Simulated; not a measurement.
# Tl2Br: a trial structure relaxed, part 3 of 4

Aim: relax Tl2Br from this start, AlB2 type (P6/mmm, No. 191), and see where it ends.

DFT PBE, scalar-relativistic, plane waves, PAW.

## 5. Relaxing cell and atoms

Contents of input.yaml:

```yaml
crystal:
  lattice:
    - [5.5816362072, 0.0, 0.0]
    - [-2.7908181036, 4.8338387502, 0.0]
    - [0.0, 0.0, 3.7679943134]
  atoms:
    - { symbol: Tl, position: [0.3333333333, 0.6666666667, 0.5] }
    - { symbol: Tl, position: [0.6666666667, 0.3333333333, 0.5] }
    - { symbol: Br, position: [0.0, 0.0, 0.0] }
basis:
  ecutwfc: 420
kpoints:
  mp_grid: { grid: [12, 12, 12] }
hamiltonian:
  xc: pbe
scf:
  occupations: { method: gaussian, width: 0.1 }
output:
  forces: true
  stress: true
  eigenvalues: true
relax:
  adjacent_minimum: "off"
  f_tol: 0.01
  max_steps: 80
  cell: { stress_tol: 0.05 }
```

The run is started by

```
dft run input.yaml --threads 1 --pin off --max-ram 2560MiB --backend cpu --events-out ev --progress --plain --runs-dir out
```

Log:

```text
Warning: RAYON_NUM_THREADS=1 ignored (pool sized by the plan → 1); use --threads N
Engine: dft, aarch64-unknown-linux-gnu
Pseudopotentials: kind: paw
Pseudopotential: Tl, paw, valence charge 13, recommended cutoff 420 eV (normal), Tl.paw
Pseudopotential: Br, paw, valence charge 7, recommended cutoff 420 eV (normal), Br.paw
Functional definition: PBE
  parameter kappa = 0.804
  parameter beta = 0.06672455060314922
  exchange = pbe_x(kappa = kappa, mu = beta*pi^2/3)
  correlation = pbe_c(beta = beta)
Crystal: 3 atoms, lattice volume = 101.663 Å³
Basis set: ecut = 420 eV, 1993 PW (Γ), exchange–correlation on 80×80×54 points (8 copies of the dense FFT grid, shifted against one another)
Bands: 21, of which v1, the nominal top of the filled ones, is band 17 counted from 1 (16 counted from 0)
Symmetry: 24 space group operations
Space group: P6/mmm (ITA 191), of the structure as read, at distance tolerance 4.7e-5 Å
k-points: 133 of 1728
Non-local potential: Tl, projectors of the file, l = 0: 2, l = 1: 2, l = 2: 2, l = 3: 1
Non-local potential: Br, projectors of the file, l = 0: 2, l = 1: 2, l = 2: 2
PAW form: soft (Blöchl's): semilocal exchange-correlation on the pseudo side does not see the compensation charge
PAW one-centre angular grid: Tl, 590 points (default); XC on 64 Gauss nodes
PAW one-centre angular grid: Br, 110 points (default); XC on 64 Gauss nodes
Initial density: superposition of atomic densities (neutral atoms: chi_scale 0, normalization atom), corrected by the library's trained network
Initial wavefunctions: pseudopotential atomic-orbital guess
Functional: x = pbe(κ = 0.804, μ = 0.2195149727645171), c = pbe(β = 0.06672455060314922)
SCF iter   1: F=—  HF=-25672.266193 eV  |F-HF|=—  |Δ(HF+E_count)|=         —  Δρ=1.40e-3  dr2=5.57e-3  ethr=1.77e-3  ⟨swp⟩=6.3  Hψ=13514  notcnv=0
preconditioner: auto → Kerker (q_TF=auto, 2.262 Å⁻¹)  [metal: Δε(μ)=0.009 eV  Ē_g=12.051 eV  σ=0.100 eV  W_gap=0.05  n_scr=26 (ndim 8)  ℏωp=21.2 eV  f_vac=0.000  D(μ)=3.04/eV (n_scr^D=26)]
SCF iter   2: F=—  HF=-25672.263467 eV  |F-HF|=—  |Δ(HF+E_count)|=   2.73e-3  Δρ=9.00e-4  dr2=2.48e-3  ethr=1.69e-5  ⟨swp⟩=2.1  Hψ=5770  notcnv=0
SCF iter   3: F=—  HF=-25672.263485 eV  |F-HF|=—  |Δ(HF+E_count)|=   1.82e-5  Δρ=3.08e-4  dr2=2.31e-4  ethr=7.52e-6  ⟨swp⟩=2.0  Hψ=3365  notcnv=0
SCF iter   4: F=—  HF=-25672.263497 eV  |F-HF|=—  |Δ(HF+E_count)|=   1.25e-5  Δρ=1.04e-4  dr2=3.26e-5  ethr=7.00e-7  ⟨swp⟩=2.2  Hψ=4536  notcnv=0
SCF iter   5: F=—  HF=-25672.263487 eV  |F-HF|=—  |Δ(HF+E_count)|=   1.05e-5  Δρ=4.07e-5  dr2=2.72e-6  ethr=9.86e-8  ⟨swp⟩=2.1  Hψ=3786  notcnv=0
SCF iter   6: F=—  HF=-25672.263489 eV  |F-HF|=—  |Δ(HF+E_count)|=   2.00e-6  Δρ=1.23e-5  dr2=2.21e-7  ethr=8.25e-9  ⟨swp⟩=2.0  Hψ=5002  notcnv=0
SCF iter   7: F=-25672.263489 eV  HF=-25672.263489 eV  |F-HF|=1.04e-8  |Δ(HF+E_count)|=   1.70e-7  Δρ=3.62e-6  dr2=1.41e-8  ethr=3.03e-10  ⟨swp⟩=6.2  Hψ=13189  notcnv=0
SCF 1 converged in 7 iterations: F = -25672.263489 eV  dr2 = 1.41e-8
relax step   1: F+E_penalty+E_count = -25672.26348905 eV  Δ(F+E_penalty+E_count) = +0.000e0 eV  max|allowed force component| = 3.084e-17 eV/Å  Δτ_max = 0.0000 Å  P = -0.120 GPa  Ω = 101.663 Å³  (7 SCF iters, dr2 threshold 1.00e-7 eV, accepted)
Crystal: 3 atoms, lattice volume = 101.315 Å³
Initial density: handed on by an earlier stage of this run
Initial wavefunctions: those handed on with the density
iter 1 solved again at ethr=2.10e-7 eV; its pass at ethr=3.10e-3 eV (dr2=6.92e-5 eV) is discarded
SCF iter   1: F=—  HF=-25672.263966 eV  |F-HF|=—  |Δ(HF+E_count)|=         —  Δρ=1.30e-4  dr2=6.03e-5  ethr=2.10e-7  ⟨swp⟩=3.2  Hψ=16982  notcnv=0
preconditioner: auto → Kerker (q_TF=auto, 2.263 Å⁻¹)  [metal: Δε(μ)=0.010 eV  Ē_g=12.068 eV  σ=0.100 eV  W_gap=0.06  n_scr=26 (ndim 8)  ℏωp=21.2 eV  f_vac=0.000  D(μ)=3.00/eV (n_scr^D=26)]
SCF iter   2: F=—  HF=-25672.263946 eV  |F-HF|=—  |Δ(HF+E_count)|=   1.99e-5  Δρ=7.87e-5  dr2=2.50e-5  ethr=1.83e-7  ⟨swp⟩=1.0  Hψ=2797  notcnv=0
SCF iter   3: F=—  HF=-25672.263938 eV  |F-HF|=—  |Δ(HF+E_count)|=   7.97e-6  Δρ=2.64e-5  dr2=2.53e-6  ethr=7.57e-8  ⟨swp⟩=2.0  Hψ=3413  notcnv=0
SCF iter   4: F=—  HF=-25672.263937 eV  |F-HF|=—  |Δ(HF+E_count)|=   5.79e-7  Δρ=9.07e-6  dr2=1.36e-7  ethr=7.67e-9  ⟨swp⟩=2.2  Hψ=4181  notcnv=0
SCF iter   5: F=-25672.263937 eV  HF=-25672.263937 eV  |F-HF|=3.43e-9  |Δ(HF+E_count)|=   7.08e-8  Δρ=2.08e-6  dr2=6.46e-9  ethr=4.04e-10  ⟨swp⟩=5.5  Hψ=11585  notcnv=0
SCF 2 converged in 5 iterations: F = -25672.263937 eV  dr2 = 6.46e-9
relax step   2: F+E_penalty+E_count = -25672.26393718 eV  Δ(F+E_penalty+E_count) = -4.481e-4 eV  max|allowed force component| = 4.472e-17 eV/Å  Δτ_max = 0.0000 Å  P = -0.070 GPa  Ω = 101.315 Å³  energy of the carried Pulay correction = +6.306e-5 eV  (5 SCF iters, dr2 threshold 1.33e-7 eV, accepted)
Crystal: 3 atoms, lattice volume = 100.293 Å³
iter 1 solved again at ethr=2.54e-6 eV; its pass at ethr=3.10e-3 eV (dr2=8.37e-4 eV) is discarded
SCF iter   1: F=—  HF=-25672.265067 eV  |F-HF|=—  |Δ(HF+E_count)|=         —  Δρ=4.97e-4  dr2=7.27e-4  ethr=2.54e-6  ⟨swp⟩=2.8  Hψ=17712  notcnv=0
preconditioner: auto → Kerker (q_TF=auto, 2.267 Å⁻¹)  [metal: Δε(μ)=0.009 eV  Ē_g=12.089 eV  σ=0.100 eV  W_gap=0.05  n_scr=26 (ndim 8)  ℏωp=21.3 eV  f_vac=0.000  D(μ)=2.87/eV (n_scr^D=26)]
SCF iter   2: F=—  HF=-25672.264943 eV  |F-HF|=—  |Δ(HF+E_count)|=   1.24e-4  Δρ=3.28e-4  dr2=3.46e-4  ethr=2.20e-6  ⟨swp⟩=1.0  Hψ=2793  notcnv=0
SCF iter   3: F=—  HF=-25672.264834 eV  |F-HF|=—  |Δ(HF+E_count)|=   1.09e-4  Δρ=8.61e-5  dr2=2.01e-5  ethr=1.05e-6  ⟨swp⟩=2.2  Hψ=3469  notcnv=0
SCF iter   4: F=—  HF=-25672.264827 eV  |F-HF|=—  |Δ(HF+E_count)|=   6.92e-6  Δρ=3.11e-5  dr2=1.78e-6  ethr=6.10e-8  ⟨swp⟩=2.6  Hψ=4963  notcnv=0
SCF iter   5: F=-25672.264828 eV  HF=-25672.264828 eV  |F-HF|=2.66e-8  |Δ(HF+E_count)|=   7.20e-7  Δρ=6.84e-6  dr2=7.30e-8  ethr=2.44e-10  ⟨swp⟩=4.5  Hψ=14356  notcnv=0
SCF 3 converged in 5 iterations: F = -25672.264828 eV  dr2 = 7.30e-8
relax step   3: F+E_penalty+E_count = -25672.26482758 eV  Δ(F+E_penalty+E_count) = -8.904e-4 eV  max|allowed force component| = 7.247e-17 eV/Å  Δτ_max = 0.0000 Å  P = +0.056 GPa  Ω = 100.293 Å³  energy of the carried Pulay correction = +2.495e-4 eV  (5 SCF iters, dr2 threshold 8.07e-8 eV, accepted)
Crystal: 3 atoms, lattice volume = 100.427 Å³
iter 1 solved again at ethr=5.94e-8 eV; its pass at ethr=3.10e-3 eV (dr2=1.96e-5 eV) is discarded
SCF iter   1: F=—  HF=-25672.264872 eV  |F-HF|=—  |Δ(HF+E_count)|=         —  Δρ=7.75e-5  dr2=1.71e-5  ethr=5.94e-8  ⟨swp⟩=3.2  Hψ=17113  notcnv=0
preconditioner: auto → Kerker (q_TF=auto, 2.266 Å⁻¹)  [metal: Δε(μ)=0.012 eV  Ē_g=12.086 eV  σ=0.100 eV  W_gap=0.07  n_scr=26 (ndim 8)  ℏωp=21.3 eV  f_vac=0.000  D(μ)=2.87/eV (n_scr^D=26)]
SCF iter   2: F=—  HF=-25672.264862 eV  |F-HF|=—  |Δ(HF+E_count)|=   1.03e-5  Δρ=4.56e-5  dr2=6.18e-6  ethr=5.18e-8  ⟨swp⟩=1.1  Hψ=2857  notcnv=0
SCF iter   3: F=—  HF=-25672.264861 eV  |F-HF|=—  |Δ(HF+E_count)|=   1.17e-6  Δρ=1.28e-5  dr2=3.78e-7  ethr=1.87e-8  ⟨swp⟩=2.0  Hψ=3443  notcnv=0
SCF iter   4: F=-25672.264860 eV  HF=-25672.264860 eV  |F-HF|=6.16e-9  |Δ(HF+E_count)|=   6.05e-8  Δρ=3.25e-6  dr2=1.23e-8  ethr=4.19e-11  ⟨swp⟩=4.0  Hψ=13622  notcnv=0
SCF 4 converged in 4 iterations: F = -25672.264860 eV  dr2 = 1.23e-8
relax step   4: F+E_penalty+E_count = -25672.26486047 eV  Δ(F+E_penalty+E_count) = -3.289e-5 eV  max|allowed force component| = 9.175e-17 eV/Å  Δτ_max = 0.0000 Å  P = +0.024 GPa  Ω = 100.427 Å³  energy of the carried Pulay correction = +2.247e-4 eV  (4 SCF iters, dr2 threshold 1.38e-8 eV, accepted)
Basis set: ecut = 420 eV, 1993 PW (Γ), exchange–correlation on 80×80×50 points (8 copies of the dense FFT grid, shifted against one another)
Initial wavefunctions: pseudopotential atomic-orbital guess (no wavefunctions were taken with the density)
iter 1 solved again at ethr=3.54e-8 eV; its pass at ethr=3.10e-3 eV (dr2=1.17e-5 eV) is discarded
SCF iter   1: F=—  HF=-25672.264633 eV  |F-HF|=—  |Δ(HF+E_count)|=         —  Δρ=2.39e-5  dr2=1.02e-7  ethr=3.54e-8  ⟨swp⟩=4.2  Hψ=24001  notcnv=0
preconditioner: auto → Kerker (q_TF=auto, 2.266 Å⁻¹)  [metal: Δε(μ)=0.011 eV  Ē_g=12.086 eV  σ=0.100 eV  W_gap=0.06  n_scr=26 (ndim 8)  ℏωp=21.3 eV  f_vac=0.000  D(μ)=2.87/eV (n_scr^D=26)]
SCF iter   2: F=—  HF=-25672.264637 eV  |F-HF|=—  |Δ(HF+E_count)|=   3.76e-6  Δρ=1.26e-5  dr2=2.79e-8  ethr=3.10e-10  ⟨swp⟩=2.0  Hψ=4988  notcnv=0
SCF iter   3: F=—  HF=-25672.264637 eV  |F-HF|=—  |Δ(HF+E_count)|=   6.77e-8  Δρ=1.35e-6  dr2=1.55e-9  ethr=8.44e-11  ⟨swp⟩=2.0  Hψ=4651  notcnv=0
SCF iter   4: F=—  HF=-25672.264637 eV  |F-HF|=—  |Δ(HF+E_count)|=   1.01e-9  Δρ=3.58e-7  dr2=2.54e-10  ethr=4.70e-12  ⟨swp⟩=2.8  Hψ=5136  notcnv=0
SCF iter   5: F=-25672.264637 eV  HF=-25672.264637 eV  |F-HF|=1.46e-11  |Δ(HF+E_count)|=  7.28e-11  Δρ=9.21e-8  dr2=1.21e-11  ethr=1.00e-12  ⟨swp⟩=5.0  Hψ=15101  notcnv=0
SCF 5 converged in 5 iterations: F = -25672.264637 eV  dr2 = 1.21e-11
relax step   5: F+E_penalty+E_count = -25672.26463728 eV  Δ(F+E_penalty+E_count) = +2.232e-4 eV  max|allowed force component| = 8.327e-17 eV/Å  Δτ_max = 0.0000 Å  P = +0.024 GPa  Ω = 100.427 Å³  stress off target by 3.24e-2 GPa  SCF on the basis re-selected at this cell (its energy is not comparable with the rows above)  (5 SCF iters)
basis re-selected at this cell: Δ(F+E_penalty+E_count) = +2.232e-4 eV, ΔP = +0.000 GPa vs the last step (what re-selecting the basis moved, of the pressure what is left beyond the Pulay correction that the steps carried, after the strain that the cell walked since its last selection, with what the two solves' SCF thresholds leave and, on support functions, any second-order correction that the steps lacked; it is no measure of the basis error at this ecutwfc). The dense FFT grid was sized anew with the basis: this SCF ran on 40×40×25 points, the steps before it on 40×40×27, so part of this shift can come from that change (see relax.cell in the input reference). This SCF's stress stands 3.24e-2 GPa from its target on what of the cell is left free (relax.cell.stress_tol is 5.00e-2 GPa) and its largest allowed force component is 8.33e-17 eV/Å (relax.f_tol is 1.00e-2 eV/Å): within both
SCF converged after 5 iterations
Free energy (F): -25672.264637 eV
Harris-Foulkes:  -25672.264637 eV  (|F-HF|=1.46e-11)
Internal energy: -25672.250296 eV  (E = F + TS)
E sigma→0 (E₀):  -25672.257466 eV
Entropy (-TS):   -0.014342 eV (-4.781 meV/atom)
Fermi energy:    7.107882 eV
--- Per-component energies (eV) ---
  E_band       = -79.996844
  E_kinetic    = 796.610416
  E_local      = -2311.220191  (includes V_loc(G=0)·N_el)
  E_nonlocal   = 705.177076
  E_hartree    = 834.677638
  E_xc         = -724.696054
  E_vxc        = -385.787146  (∫ρ·V_xc dr)
  E_paw        = -22573.151902  (= ΣΔE_a)
  E_vpaw       = -554.132396  (= ΣTr[D̂ρ^β])
  E_aug_tail   = 0.000067  (compensation charges beyond the density's cutoff)
  E_ewald      = -2399.647345
  E_smearing   = -0.014342  (= −TS)
  E_closure    = -0.000000  (closes the sum)
  Σ components = -25672.264637   (vs F -25672.264637, Δ=0.00e0)
--- Forces (eV/Å), atoms counted from 1 ---
  atom   1  Tl     0.00000000    -0.00000000    -0.00000000
  atom   2  Tl     0.00000000     0.00000000     0.00000000
  atom   3  Br    -0.00000000    -0.00000000     0.00000000
  max |Σ_I F_I| component: 2.10e-30 eV/Å
--- Stress (GPa, compression-positive) ---
        0.032381       0.000000      -0.000000
       -0.000000       0.032381      -0.000000
       -0.000000      -0.000000       0.007435
  P = ⅓ Tr σ = 0.0241 GPa (0.241 kbar)
--- Band table (eV; the first three rows and the last of 133) ---
  k-point 0: bands = ["-7.9748", "-5.2056", "-5.0513", "-5.0513", "-4.9284", "-4.9284", "-4.9106", "-4.8461", "-4.8461", "-4.7402", "-4.7402", "-1.1667", "2.8074", "3.6322", "3.6322", "5.1623", "6.6044", "6.6044", "11.5561", "12.2462", "12.2462"]
  k-point 1: bands = ["-7.9566", "-5.1919", "-5.0507", "-5.0507", "-4.9363", "-4.9363", "-4.8907", "-4.8449", "-4.8449", "-4.7457", "-4.7457", "-1.1198", "2.8656", "3.6646", "3.6646", "5.0115", "6.6797", "6.6797", "10.6859", "12.1470", "12.1470"]
  k-point 2: bands = ["-7.9060", "-5.1554", "-5.0489", "-5.0489", "-4.9577", "-4.9577", "-4.8418", "-4.8418", "-4.8362", "-4.7604", "-4.7604", "-0.9842", "3.0386", "3.7559", "3.7559", "4.6478", "6.8978", "6.8978", "9.2574", "11.8628", "11.8628"]
  k-point 132: bands = ["-7.6869", "-5.2518", "-5.0699", "-5.0699", "-5.0441", "-4.9440", "-4.9440", "-4.7851", "-4.6603", "-4.6603", "-4.5753", "1.4065", "1.4065", "2.8334", "3.6485", "3.6485", "7.4948", "7.4948", "8.1038", "10.7287", "10.7287"]
--- Relaxed structure (4 steps of the walk, 4 accepted, 1 SCFs on fresh bases) ---
  F+E_penalty+E_count = -25672.26463728 eV   max|allowed force component| = 8.327e-17 eV/Å   (the final SCF, on the basis selected at the relaxed cell)
  cell:  # Å, volume = 100.4270 Å³
    - [5.591518154914742, 0.0, 1.2284177953215886e-33]
    - [-2.795759077457371, 4.84239676787806, -1.5798325480524274e-35]
    - [7.774385774933975e-34, 2.591461924977992e-34, 3.709029921065913]
  atoms:
    - { symbol: Tl, position: [0.33333333333333326, 0.6666666666666665, 0.49999999999999994] }
    - { symbol: Tl, position: [0.6666666666666665, 0.33333333333333326, 0.49999999999999994] }
    - { symbol: Br, position: [-1.1681297545145041e-34, 1.2868893973670072e-85, -1.5262870184554372e-35] }
```

Wall time 96 s (1 thread of Arm Neoverse V1, shared host); peak memory 0.5 GiB.

The steps of the relaxation:

| step | energy from step 1 (eV/cell) | largest force component (eV/Å) | pressure (GPa) | volume (Å³) |
| --- | --- | --- | --- | --- |
| 1 | 0.0000 | 0.0000 | -0.12 | 101.66 |
| 2 | -0.0004 | 0.0000 | -0.07 | 101.31 |
| 3 | -0.0013 | 0.0000 | 0.06 | 100.29 |
| 4 | -0.0014 | 0.0000 | 0.02 | 100.43 |
| 5 | -0.0011 | 0.0000 | 0.02 | 100.43 |

Step 1 is the start. Step 5 repeats the geometry before it on a plane-wave basis chosen anew for that cell, so its energy need not be comparable with the rows above.

|  | before | after | change |
| --- | --- | --- | --- |
| a (Å) | 5.582 | 5.592 | +0.2 % |
| b (Å) | 5.582 | 5.592 | +0.2 % |
| c (Å) | 3.768 | 3.709 | -1.6 % |
| volume (Å³/atom) | 33.89 | 33.48 | -1.2 % |
| shortest distance (Å) | 3.223 | 3.228 | +0.2 % |
| space group (0.01 Å) | P6/mmm | P6/mmm | same |

Forces and stress were held to the start's 24 operations: a distortion of lower symmetry was not tested.

## 6. Changing settings: pseudopotentials.kind nc, pseudopotentials.accuracy standard, preconditioner ldos, ecutwfc left out

Contents of input.yaml:

```yaml
crystal:
  lattice:
    - [5.5915181549, 0.0, 0.0]
    - [-2.7957590775, 4.8423967679, 0.0]
    - [0.0, 0.0, 3.7090299211]
  atoms:
    - { symbol: Tl, position: [0.3333333333, 0.6666666667, 0.5] }
    - { symbol: Tl, position: [0.6666666667, 0.3333333333, 0.5] }
    - { symbol: Br, position: [0.0, 0.0, 0.0] }
kpoints:
  mp_grid: { grid: [12, 12, 12] }
hamiltonian:
  xc: pbe
  pseudopotentials: { kind: nc, accuracy: standard }
scf:
  occupations: { method: gaussian, width: 0.1 }
  mixing: { preconditioner: ldos }
output:
  forces: true
  eigenvalues: true
  stress: true
```

The run is started by

```
dft run input.yaml --threads 1 --pin off --max-ram 2560MiB --backend cpu --events-out ev --progress --plain --runs-dir out
```

Log, shortened:

```text
Warning: RAYON_NUM_THREADS=1 ignored (pool sized by the plan → 1); use --threads N
[...]
Pseudopotentials: kind: nc
Pseudopotential: Tl, nc, valence charge 13, recommended cutoff 820 eV (normal), Tl.nc.paw (PseudoDojo's, or run here from an input of PseudoDojo's; its table is named by hamiltonian.pseudopotentials.accuracy)
[...]
--- Stress (GPa, compression-positive) ---
       -0.044201       0.000000       0.000000
        0.000000      -0.044201       0.000000
        0.000000       0.000000      -0.034142
  P = ⅓ Tr σ = -0.0408 GPa (-0.408 kbar)
--- Band table (eV; the first three rows and the last of 133) ---
  k-point 0: bands = ["-7.7530", "-4.9793", "-4.8275", "-4.8275", "-4.7029", "-4.7029", "-4.6846", "-4.6224", "-4.6224", "-4.5151", "-4.5151", "-0.9526", "3.0130", "3.8557", "3.8557", "5.3887", "6.8277", "6.8277", "11.7750", "12.4635", "12.4635"]
[...]
```

Run time: 34 s. Hardware: 1 thread of Arm Neoverse V1, shared host; peak memory 0.69 GiB.

| run | ending | energy change | pressure (GPa) | gap (eV) | force (eV/Å) | cycles | time |
| --- | --- | --- | --- | --- | --- | --- | --- |
| step 5 | converged | - | 0.0 | 0.00 | 0.00 | - | 96 s |
| variant | converged | not comparable | 0.0 | 0.00 | 0.00 | 7 | 34 s |

After a change of potentials the difference of the totals has no physical meaning; pressure, gap, moments and forces, where computed, barely move.

## 7. Stability test: the unmoved cell on a coarse mesh

Contents of input.yaml:

```yaml
crystal:
  lattice:
    - [5.5915181549, 0.0, 0.0]
    - [-2.7957590775, 4.8423967679, 0.0]
    - [0.0, 0.0, 7.4180598421]
  atoms:
    - { symbol: Tl, position: [0.3333333333, 0.6666666667, 0.25] }
    - { symbol: Tl, position: [0.3333333333, 0.6666666667, 0.75] }
    - { symbol: Tl, position: [0.6666666667, 0.3333333333, 0.25] }
    - { symbol: Tl, position: [0.6666666667, 0.3333333333, 0.75] }
    - { symbol: Br, position: [1.0, 1.0, 0.5] }
    - { symbol: Br, position: [0.0, 0.0, 0.0] }
basis:
  ecutwfc: 420
kpoints:
  mp_grid: { grid: [6, 6, 4] }
hamiltonian:
  xc: pbe
scf:
  occupations: { method: gaussian, width: 0.1 }
output:
  forces: true
  stress: true
  eigenvalues: true
```

The run is started by

```
dft run input.yaml --threads 1 --pin off --max-ram 2560MiB --backend cpu --events-out ev --progress --plain --runs-dir out
```

Log, shortened:

```text
Warning: RAYON_NUM_THREADS=1 ignored (pool sized by the plan → 1); use --threads N
[...]
[... 4 set-up lines as earlier in the session ...]
[...]
Crystal: 6 atoms, lattice volume = 200.854 Å³
[...]
  atom   3  Tl     0.00000000    -0.00000000    -0.00000000
  atom   4  Tl     0.00000000     0.00000000    -0.00000000
  atom   5  Br    -0.00000000     0.00000000     0.00000000
  atom   6  Br    -0.00000000     0.00000000    -0.00000000
[...]
--- Stress (GPa, compression-positive) ---
        0.145001       0.000000       0.000000
       -0.000000       0.145001       0.000000
        0.000000       0.000000      -0.013770
  P = ⅓ Tr σ = 0.0921 GPa (0.921 kbar)
--- Band table (eV; the first three rows and the last of 21) ---
[...]
```

It took 8.8 s on 1 thread of Arm Neoverse V1, shared host; peak memory 0.44 GiB.

The cell is 2 times the relaxed one, so that distortions of longer period can show.

(Continued in part 4 of 4.)
